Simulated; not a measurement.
# MgW4: one candidate of a structure search, part 2 of 2

Aim: relax a trial structure of MgW4 and see where it ends.

DFT PBE, scalar-relativistic, plane waves, PAW.

## 4. Full relaxation

The end of the coarse run is made exact in the group found at a tolerance of 0.06 Å and reduced to its primitive cell.

input.yaml reads:

```yaml
crystal:
  lattice:
    - [-2.8728325768, 2.8728325768, 2.8728325768]
    - [2.8728325768, -2.8728325768, 2.8728325768]
    - [2.8728325768, 2.8728325768, -2.8728325768]
  atoms:
    - { symbol: Mg, position: [0.0, 0.0, 0.0] }
    - { symbol: W, position: [0.5, 0.5, 0.5] }
    - { symbol: W, position: [0.0, 0.0, 0.5] }
    - { symbol: W, position: [0.0, 0.5, 0.0] }
    - { symbol: W, position: [0.5, 0.0, 0.0] }
basis:
  ecutwfc: 420
kpoints:
  mp_grid: { grid: [10, 10, 10] }
hamiltonian:
  xc: pbe
scf:
  occupations: { method: gaussian, width: 0.1 }
output:
  forces: true
  stress: true
  eigenvalues: true
relax:
  adjacent_minimum: "off"
  f_tol: 0.01
  max_steps: 80
  cell: { stress_tol: 0.05 }
```

Started as:

```bash
> dft run input.yaml --threads 1 --pin off --max-ram 2048MiB --backend cpu --events-out ev --progress --plain --runs-dir out
```

What it wrote:

```text
Warning: RAYON_NUM_THREADS=1 ignored (pool sized by the plan → 1); use --threads N
Engine: dft, x86_64-unknown-linux-gnu
Pseudopotentials: kind: paw
Pseudopotential: Mg, paw, valence charge 10, recommended cutoff 420 eV (normal), Mg.paw
Pseudopotential: W, paw, valence charge 14, recommended cutoff 420 eV (normal), W.paw
Functional definition: PBE
  parameter kappa = 0.804
  parameter beta = 0.06672455060314922
  exchange = pbe_x(kappa = kappa, mu = beta*pi^2/3)
  correlation = pbe_c(beta = beta)
Crystal: 5 atoms, lattice volume = 94.840 Å³
Basis set: ecut = 420 eV, 1865 PW (Γ), exchange–correlation on 72×72×72 points (8 copies of the dense FFT grid, shifted against one another)
Bands: 40, of which v1, the nominal top of the filled ones, is band 33 counted from 1 (32 counted from 0)
Symmetry: 48 space group operations
Space group: Im-3m (ITA 229), of the structure as read, at distance tolerance 4.6e-5 Å
k-points: 47 of 1000
Non-local potential: Mg, projectors of the file, l = 0: 3, l = 1: 2, l = 2: 1
Non-local potential: W, projectors of the file, l = 0: 3, l = 1: 2, l = 2: 2, l = 3: 1
PAW form: soft (Blöchl's): semilocal exchange-correlation on the pseudo side does not see the compensation charge
PAW one-centre angular grid: Mg, 110 points (default); XC on 64 Gauss nodes
PAW one-centre angular grid: W, 590 points (default); XC on 64 Gauss nodes
Initial density: superposition of atomic densities (neutral atoms: chi_scale 0, normalization atom), corrected by the library's trained network
Initial wavefunctions: pseudopotential atomic-orbital guess
Functional: x = pbe(κ = 0.804, μ = 0.2195149727645171), c = pbe(β = 0.06672455060314922)
SCF iter   1: F=—  HF=-43452.477703 eV  |F-HF|=—  |Δ(HF+E_count)|=         —  Δρ=5.38e-3  dr2=1.30e-2  ethr=1.77e-3  ⟨swp⟩=5.2  Hψ=7202  notcnv=0
preconditioner: auto → Kerker (q_TF=auto, 2.568 Å⁻¹)  [metal: Δε(μ)=0.028 eV  Ē_g=3.764 eV  σ=0.100 eV  W_gap=0.16  n_scr=18 (ndim 8)  ℏωp=19.4 eV  f_vac=0.000  D(μ)=5.69/eV (n_scr^D=54)]
SCF iter   2: F=—  HF=-43452.477556 eV  |F-HF|=—  |Δ(HF+E_count)|=   1.47e-4  Δρ=3.19e-3  dr2=5.06e-3  ethr=1.97e-5  ⟨swp⟩=1.7  Hψ=2626  notcnv=0
SCF iter   3: F=—  HF=-43452.477612 eV  |F-HF|=—  |Δ(HF+E_count)|=   5.61e-5  Δρ=4.28e-4  dr2=1.61e-4  ethr=7.67e-6  ⟨swp⟩=2.0  Hψ=2183  notcnv=0
SCF iter   4: F=—  HF=-43452.477598 eV  |F-HF|=—  |Δ(HF+E_count)|=   1.41e-5  Δρ=2.02e-4  dr2=3.05e-5  ethr=2.44e-7  ⟨swp⟩=2.0  Hψ=3074  notcnv=0
SCF iter   5: F=—  HF=-43452.477594 eV  |F-HF|=—  |Δ(HF+E_count)|=   4.36e-6  Δρ=4.09e-5  dr2=1.64e-6  ethr=4.61e-8  ⟨swp⟩=1.3  Hψ=1963  notcnv=0
SCF iter   6: F=—  HF=-43452.477594 eV  |F-HF|=—  |Δ(HF+E_count)|=   4.68e-7  Δρ=1.03e-5  dr2=1.40e-7  ethr=2.49e-9  ⟨swp⟩=2.1  Hψ=2463  notcnv=0
SCF iter   7: F=-43452.477594 eV  HF=-43452.477594 eV  |F-HF|=4.09e-9  |Δ(HF+E_count)|=   2.43e-8  Δρ=2.29e-6  dr2=8.53e-9  ethr=1.52e-10  ⟨swp⟩=7.7  Hψ=6763  notcnv=0
SCF 1 converged in 7 iterations: F = -43452.477594 eV  dr2 = 8.53e-9
relax step   1: F+E_penalty+E_count = -43452.47759404 eV  Δ(F+E_penalty+E_count) = +0.000e0 eV  max|allowed force component| = 1.433e-29 eV/Å  Δτ_max = 0.0000 Å  P = -0.714 GPa  Ω = 94.840 Å³  (7 SCF iters, dr2 threshold 1.00e-7 eV, accepted)
Crystal: 5 atoms, lattice volume = 94.047 Å³
Initial density: handed on by an earlier stage of this run
Initial wavefunctions: those handed on with the density
iter 1 solved again at ethr=7.03e-7 eV; its pass at ethr=3.10e-3 eV (dr2=4.64e-4 eV) is discarded
SCF iter   1: F=—  HF=-43452.478250 eV  |F-HF|=—  |Δ(HF+E_count)|=         —  Δρ=4.95e-4  dr2=4.95e-4  ethr=7.03e-7  ⟨swp⟩=3.2  Hψ=9414  notcnv=0
preconditioner: auto → Kerker (q_TF=auto, 2.572 Å⁻¹)  [metal: Δε(μ)=0.024 eV  Ē_g=3.804 eV  σ=0.100 eV  W_gap=0.13  n_scr=18 (ndim 8)  ℏωp=19.5 eV  f_vac=0.000  D(μ)=5.76/eV (n_scr^D=54)]
SCF iter   2: F=—  HF=-43452.478156 eV  |F-HF|=—  |Δ(HF+E_count)|=   9.48e-5  Δρ=2.96e-4  dr2=1.98e-4  ethr=7.03e-7  ⟨swp⟩=1.0  Hψ=1881  notcnv=0
SCF iter   3: F=—  HF=-43452.478101 eV  |F-HF|=—  |Δ(HF+E_count)|=   5.49e-5  Δρ=7.02e-5  dr2=8.74e-6  ethr=3.00e-7  ⟨swp⟩=2.0  Hψ=2451  notcnv=0
SCF iter   4: F=—  HF=-43452.478098 eV  |F-HF|=—  |Δ(HF+E_count)|=   2.41e-6  Δρ=2.24e-5  dr2=5.62e-7  ethr=1.32e-8  ⟨swp⟩=2.0  Hψ=2471  notcnv=0
iter 5 did not close the SCF: its close was put off for the readings that it lacked (scf_convergence_deferred on its scf_iter line)
SCF iter   5: F=-43452.478098 eV  HF=-43452.478098 eV  |F-HF|=6.96e-9  |Δ(HF+E_count)|=   8.90e-8  Δρ=6.04e-6  dr2=2.74e-8  ethr=8.52e-10  ⟨swp⟩=2.0  Hψ=3389  notcnv=0
SCF iter   6: F=-43452.478098 eV  HF=-43452.478098 eV  |F-HF|=3.13e-10  |Δ(HF+E_count)|=   9.38e-9  Δρ=1.04e-6  dr2=9.83e-10  ethr=4.16e-11  ⟨swp⟩=1.8  Hψ=5372  notcnv=0
SCF 2 converged in 6 iterations: F = -43452.478098 eV  dr2 = 9.83e-10
relax step   2: F+E_penalty+E_count = -43452.47809818 eV  Δ(F+E_penalty+E_count) = -5.041e-4 eV  max|allowed force component| = 1.378e-29 eV/Å  Δτ_max = 0.0000 Å  P = +0.598 GPa  Ω = 94.047 Å³  energy of the carried Pulay correction = +1.958e-4 eV  (6 SCF iters, dr2 threshold 5.00e-7 eV, accepted)
Crystal: 5 atoms, lattice volume = 94.407 Å³
iter 1 solved again at ethr=1.48e-7 eV; its pass at ethr=3.10e-3 eV (dr2=9.78e-5 eV) is discarded
SCF iter   1: F=—  HF=-43452.478708 eV  |F-HF|=—  |Δ(HF+E_count)|=         —  Δρ=2.25e-4  dr2=1.03e-4  ethr=1.48e-7  ⟨swp⟩=3.3  Hψ=9272  notcnv=0
preconditioner: auto → Kerker (q_TF=auto, 2.570 Å⁻¹)  [metal: Δε(μ)=0.023 eV  Ē_g=3.788 eV  σ=0.100 eV  W_gap=0.13  n_scr=18 (ndim 8)  ℏωp=19.5 eV  f_vac=0.000  D(μ)=5.72/eV (n_scr^D=54)]
SCF iter   2: F=—  HF=-43452.478686 eV  |F-HF|=—  |Δ(HF+E_count)|=   2.27e-5  Δρ=1.35e-4  dr2=4.12e-5  ethr=1.48e-7  ⟨swp⟩=1.0  Hψ=1881  notcnv=0
SCF iter   3: F=—  HF=-43452.478674 eV  |F-HF|=—  |Δ(HF+E_count)|=   1.14e-5  Δρ=3.20e-5  dr2=1.82e-6  ethr=6.24e-8  ⟨swp⟩=2.0  Hψ=2452  notcnv=0
iter 4 did not close the SCF: its close was put off for the readings that it lacked (scf_convergence_deferred on its scf_iter line)
SCF iter   4: F=-43452.478674 eV  HF=-43452.478674 eV  |F-HF|=4.07e-8  |Δ(HF+E_count)|=   5.02e-7  Δρ=1.03e-5  dr2=1.22e-7  ethr=2.75e-9  ⟨swp⟩=2.0  Hψ=2468  notcnv=0
iter 5 did not close the SCF: its close was put off for the readings that it lacked (scf_convergence_deferred on its scf_iter line)
SCF iter   5: F=-43452.478674 eV  HF=-43452.478674 eV  |F-HF|=1.55e-9  |Δ(HF+E_count)|=   2.04e-8  Δρ=2.80e-6  dr2=5.94e-9  ethr=1.85e-10  ⟨swp⟩=2.0  Hψ=3395  notcnv=0
SCF iter   6: F=-43452.478674 eV  HF=-43452.478674 eV  |F-HF|=8.73e-11  |Δ(HF+E_count)|=   2.05e-9  Δρ=4.75e-7  dr2=2.08e-10  ethr=9.00e-12  ⟨swp⟩=1.4  Hψ=5174  notcnv=0
SCF 3 converged in 6 iterations: F = -43452.478674 eV  dr2 = 2.08e-10
relax step   3: F+E_penalty+E_count = -43452.47867378 eV  Δ(F+E_penalty+E_count) = -5.756e-4 eV  max|allowed force component| = 6.232e-29 eV/Å  Δτ_max = 0.0000 Å  P = -0.004 GPa  Ω = 94.407 Å³  energy of the carried Pulay correction = +1.067e-4 eV  (6 SCF iters, dr2 threshold 5.00e-7 eV, accepted)
Initial wavefunctions: pseudopotential atomic-orbital guess (no wavefunctions were taken with the density)
iter 1 solved again at ethr=4.74e-8 eV; its pass at ethr=3.10e-3 eV (dr2=3.13e-5 eV) is discarded
SCF iter   1: F=—  HF=-43452.478564 eV  |F-HF|=—  |Δ(HF+E_count)|=         —  Δρ=1.02e-5  dr2=1.35e-8  ethr=4.74e-8  ⟨swp⟩=4.1  Hψ=13313  notcnv=0
SCF iter   2: F=—  HF=-43452.478560 eV  |F-HF|=—  |Δ(HF+E_count)|=   4.07e-6  Δρ=5.34e-6  dr2=3.70e-9  ethr=2.05e-11  ⟨swp⟩=2.4  Hψ=3665  notcnv=0
iter 3 did not close the SCF: its close was put off for the readings that it lacked (scf_convergence_deferred on its scf_iter line)
SCF iter   3: F=-43452.478560 eV  HF=-43452.478560 eV  |F-HF|=0.00e0  |Δ(HF+E_count)|=   1.51e-9  Δρ=3.29e-7  dr2=3.96e-11  ethr=5.60e-12  ⟨swp⟩=2.6  Hψ=3294  notcnv=0
iter 4 did not close the SCF: its close was put off for the readings that it lacked (scf_convergence_deferred on its scf_iter line)
SCF iter   4: F=-43452.478560 eV  HF=-43452.478560 eV  |F-HF|=0.00e0  |Δ(HF+E_count)|=  2.18e-11  Δρ=1.22e-7  dr2=9.20e-12  ethr=1.00e-12  ⟨swp⟩=1.0  Hψ=1880  notcnv=0
iter 5 did not close the SCF: its close was put off for the readings that it lacked (scf_convergence_deferred on its scf_iter line)
SCF iter   5: F=-43452.478560 eV  HF=-43452.478560 eV  |F-HF|=7.28e-12  |Δ(HF+E_count)|=  2.18e-11  Δρ=3.16e-8  dr2=1.05e-12  ethr=1.00e-12  ⟨swp⟩=1.0  Hψ=1880  notcnv=0
iter 6 did not close the SCF: its close was put off for the readings that it lacked (scf_convergence_deferred on its scf_iter line)
SCF iter   6: F=-43452.478560 eV  HF=-43452.478560 eV  |F-HF|=2.18e-11  |Δ(HF+E_count)|=  3.64e-11  Δρ=7.93e-9  dr2=7.38e-14  ethr=1.00e-12  ⟨swp⟩=1.0  Hψ=1880  notcnv=0
SCF iter   7: F=-43452.478560 eV  HF=-43452.478560 eV  |F-HF|=3.64e-11  |Δ(HF+E_count)|=  1.46e-11  Δρ=2.00e-9  dr2=5.23e-15  ethr=1.00e-12  ⟨swp⟩=2.0  Hψ=4810  notcnv=0
SCF 4 converged in 7 iterations: F = -43452.478560 eV  dr2 = 5.23e-15
relax step   4: F+E_penalty+E_count = -43452.47855980 eV  Δ(F+E_penalty+E_count) = +1.140e-4 eV  max|allowed force component| = 5.401e-29 eV/Å  Δτ_max = 0.0000 Å  P = -0.004 GPa  Ω = 94.407 Å³  stress off target by 4.27e-3 GPa  SCF on the basis re-selected at this cell (its energy is not comparable with the rows above)  (7 SCF iters)
basis re-selected at this cell: Δ(F+E_penalty+E_count) = +1.140e-4 eV, ΔP = -0.000 GPa vs the last step (what re-selecting the basis moved, of the pressure what is left beyond the Pulay correction that the steps carried, after the strain that the cell walked since its last selection, with what the two solves' SCF thresholds leave and, on support functions, any second-order correction that the steps lacked; it is no measure of the basis error at this ecutwfc). This SCF's stress stands 4.27e-3 GPa from its target on what of the cell is left free (relax.cell.stress_tol is 5.00e-2 GPa) and its largest allowed force component is 5.40e-29 eV/Å (relax.f_tol is 1.00e-2 eV/Å): within both
SCF converged after 7 iterations
Free energy (F): -43452.478560 eV
Harris-Foulkes:  -43452.478560 eV  (|F-HF|=3.64e-11)
Internal energy: -43452.449939 eV  (E = F + TS)
E sigma→0 (E₀):  -43452.464250 eV
Entropy (-TS):   -0.028620 eV (-5.724 meV/atom)
Fermi energy:    15.737661 eV
--- Per-component energies (eV) ---
  E_band       = -927.649345
  E_kinetic    = 1861.479477
  E_local      = -4985.242488  (includes V_loc(G=0)·N_el)
  E_nonlocal   = 106.982719
  E_hartree    = 1795.506368
  E_xc         = -1088.090961
  E_vxc        = -981.378022  (∫ρ·V_xc dr)
  E_paw        = -34539.415990  (= ΣΔE_a)
  E_vpaw       = -520.503543  (= ΣTr[D̂ρ^β])
  E_aug_tail   = -0.000227  (compensation charges beyond the density's cutoff)
  E_ewald      = -6603.668837
  E_smearing   = -0.028620  (= −TS)
  E_closure    = 0.000000  (closes the sum)
  Σ components = -43452.478560   (vs F -43452.478560, Δ=0.00e0)
--- Forces (eV/Å), atoms counted from 1 ---
  atom   1  Mg    -0.00000000     0.00000000    -0.00000000
  atom   2  W      0.00000000    -0.00000000     0.00000000
  atom   3  W      0.00000000     0.00000000    -0.00000000
  atom   4  W      0.00000000    -0.00000000     0.00000000
  atom   5  W      0.00000000    -0.00000000    -0.00000000
  max |Σ_I F_I| component: 2.59e-28 eV/Å
--- Stress (GPa, compression-positive) ---
       -0.004272      -0.000000      -0.000000
       -0.000000      -0.004272       0.000000
        0.000000       0.000000      -0.004272
  P = ⅓ Tr σ = -0.0043 GPa (-0.043 kbar)
--- Band table (eV; the first three rows and the last of 47) ---
  k-point 0: bands = ["-58.4626", "-58.1870", "-58.1425", "-58.1425", "-58.1425", "-25.2723", "-25.2723", "-25.2723", "-22.6498", "-22.6498", "-22.6498", "-22.6447", "-22.6447", "-22.6447", "-22.1521", "-22.1521", "-22.1521", "-22.0938", "-22.0495", "-22.0495", "7.5959", "11.1291", "11.6172", "11.6172", "12.4987", "12.4987", "12.9686", "12.9686", "12.9686", "16.4044", "16.4044", "16.4044", "17.0703", "17.0703", "17.0703", "17.6567", "17.6567", "17.6567", "18.9783", "18.9783"]
  k-point 1: bands = ["-58.4615", "-58.1864", "-58.1441", "-58.1425", "-58.1425", "-25.2721", "-25.2695", "-25.2673", "-22.6502", "-22.6479", "-22.6387", "-22.6353", "-22.6352", "-22.6325", "-22.1676", "-22.1648", "-22.1502", "-22.1058", "-22.0642", "-22.0552", "7.7207", "11.2124", "11.6914", "11.7019", "12.5549", "12.5868", "12.8868", "13.0155", "13.0612", "16.0763", "16.1640", "16.3238", "16.6279", "16.8831", "17.0070", "17.7209", "17.7474", "17.9693", "18.7645", "18.8418"]
  k-point 2: bands = ["-58.4588", "-58.1848", "-58.1485", "-58.1425", "-58.1425", "-25.2716", "-25.2622", "-25.2540", "-22.6588", "-22.6477", "-22.6120", "-22.6019", "-22.5968", "-22.5929", "-22.2115", "-22.2015", "-22.1473", "-22.1425", "-22.1071", "-22.0670", "8.0849", "11.4359", "11.9080", "11.9167", "12.6345", "12.7672", "12.8486", "13.1288", "13.3313", "15.4414", "15.6804", "15.9171", "16.0361", "16.8780", "16.9877", "17.2386", "17.3131", "18.0592", "18.2636", "18.2722"]
  k-point 46: bands = ["-58.4418", "-58.1752", "-58.1752", "-58.1752", "-58.1104", "-25.2176", "-25.2176", "-25.2176", "-22.8019", "-22.7192", "-22.7192", "-22.6120", "-22.6120", "-22.6120", "-22.1286", "-22.1286", "-22.1286", "-22.0968", "-22.0968", "-22.0968", "10.6812", "10.6812", "10.6812", "12.8163", "12.8163", "12.8163", "13.1837", "13.1837", "13.1837", "13.4813", "14.9128", "14.9128", "16.0927", "16.0927", "16.0927", "16.5515", "16.5515", "16.5515", "18.8838", "19.4188"]
--- Relaxed structure (3 steps of the walk, 3 accepted, 1 SCFs on fresh bases) ---
  F+E_penalty+E_count = -43452.47855980 eV   max|allowed force component| = 5.401e-29 eV/Å   (the final SCF, on the basis selected at the relaxed cell)
  cell:  # Å, volume = 94.4071 Å³
    - [-2.868456592078223, 2.868456592078223, 2.868456592078223]
    - [2.868456592078223, -2.868456592078223, 2.868456592078223]
    - [2.868456592078223, 2.868456592078223, -2.868456592078223]
  atoms:
    - { symbol: Mg, position: [2.946067722244105e-37, 1.2089789023110564e-36, 1.3202747940411019e-36] }
    - { symbol: W, position: [0.49999999999999994, 0.49999999999999994, 0.49999999999999994] }
    - { symbol: W, position: [0.0, 0.0, 0.49999999999999994] }
    - { symbol: W, position: [0.0, 0.49999999999999994, 0.0] }
    - { symbol: W, position: [0.49999999999999994, 0.0, 0.0] }
```

Wall time 26 s (1 thread of AMD EPYC 7B13 (Zen 3), shared host); peak memory 0.5 GiB.

Step by step:

| step | E - E(step 1) (eV/cell) | largest force component (eV/Å) | pressure (GPa) | volume (Å³) |
| --- | --- | --- | --- | --- |
| 1 | 0.0000 | 0.0000 | -0.71 | 94.84 |
| 2 | -0.0005 | 0.0000 | 0.60 | 94.05 |
| 3 | -0.0011 | 0.0000 | 0.00 | 94.41 |
| 4 | -0.0010 | 0.0000 | 0.00 | 94.41 |

Step 1 is the start. Step 4 repeats the geometry before it on a plane-wave basis chosen anew for that cell, so its energy need not be comparable with the rows above.

Lengths and angles in the start's conventional setting:

|  | before | after | change |
| --- | --- | --- | --- |
| a (Å) | 5.746 | 5.737 | -0.2 % |
| b (Å) | 5.746 | 5.737 | -0.2 % |
| c (Å) | 5.746 | 5.737 | -0.2 % |
| volume (Å³/atom) | 18.97 | 18.88 | -0.5 % |
| shortest distance (Å) | 2.488 | 2.484 | -0.2 % |
| space group (0.01 Å) | Im-3m | Im-3m | same |

The run keeps the 48 symmetry operations of the start, so it could not have lowered the symmetry.

## 5. Results

What follows sums up all 2 parts. Changes of volume or cell count from the first structure of part 1.

```
                              quantity                                                                      value
symmetry at the end (tolerance 0.05 Å)                                                space group Im-3m (No. 229)
                     conventional cell  a = 5.737 Å, b = 5.737 Å, c = 5.737 Å, α = 90.00°, β = 90.00°, γ = 90.00°
                                volume                                                              18.88 Å³/atom
              energy over the elements                                                              +2.13 eV/atom
                       gap on the mesh                                                               none (metal)
```

In words: The space group Im-3m (No. 229) is kept, and the volume per atom shrinks by 1.7 % from the first guess. The formation energy is positive, so the separate elements lie lower. No finished test with a distortion of lower symmetry is shown, so the end may be a saddle point. Spin-orbit coupling is left out for W.
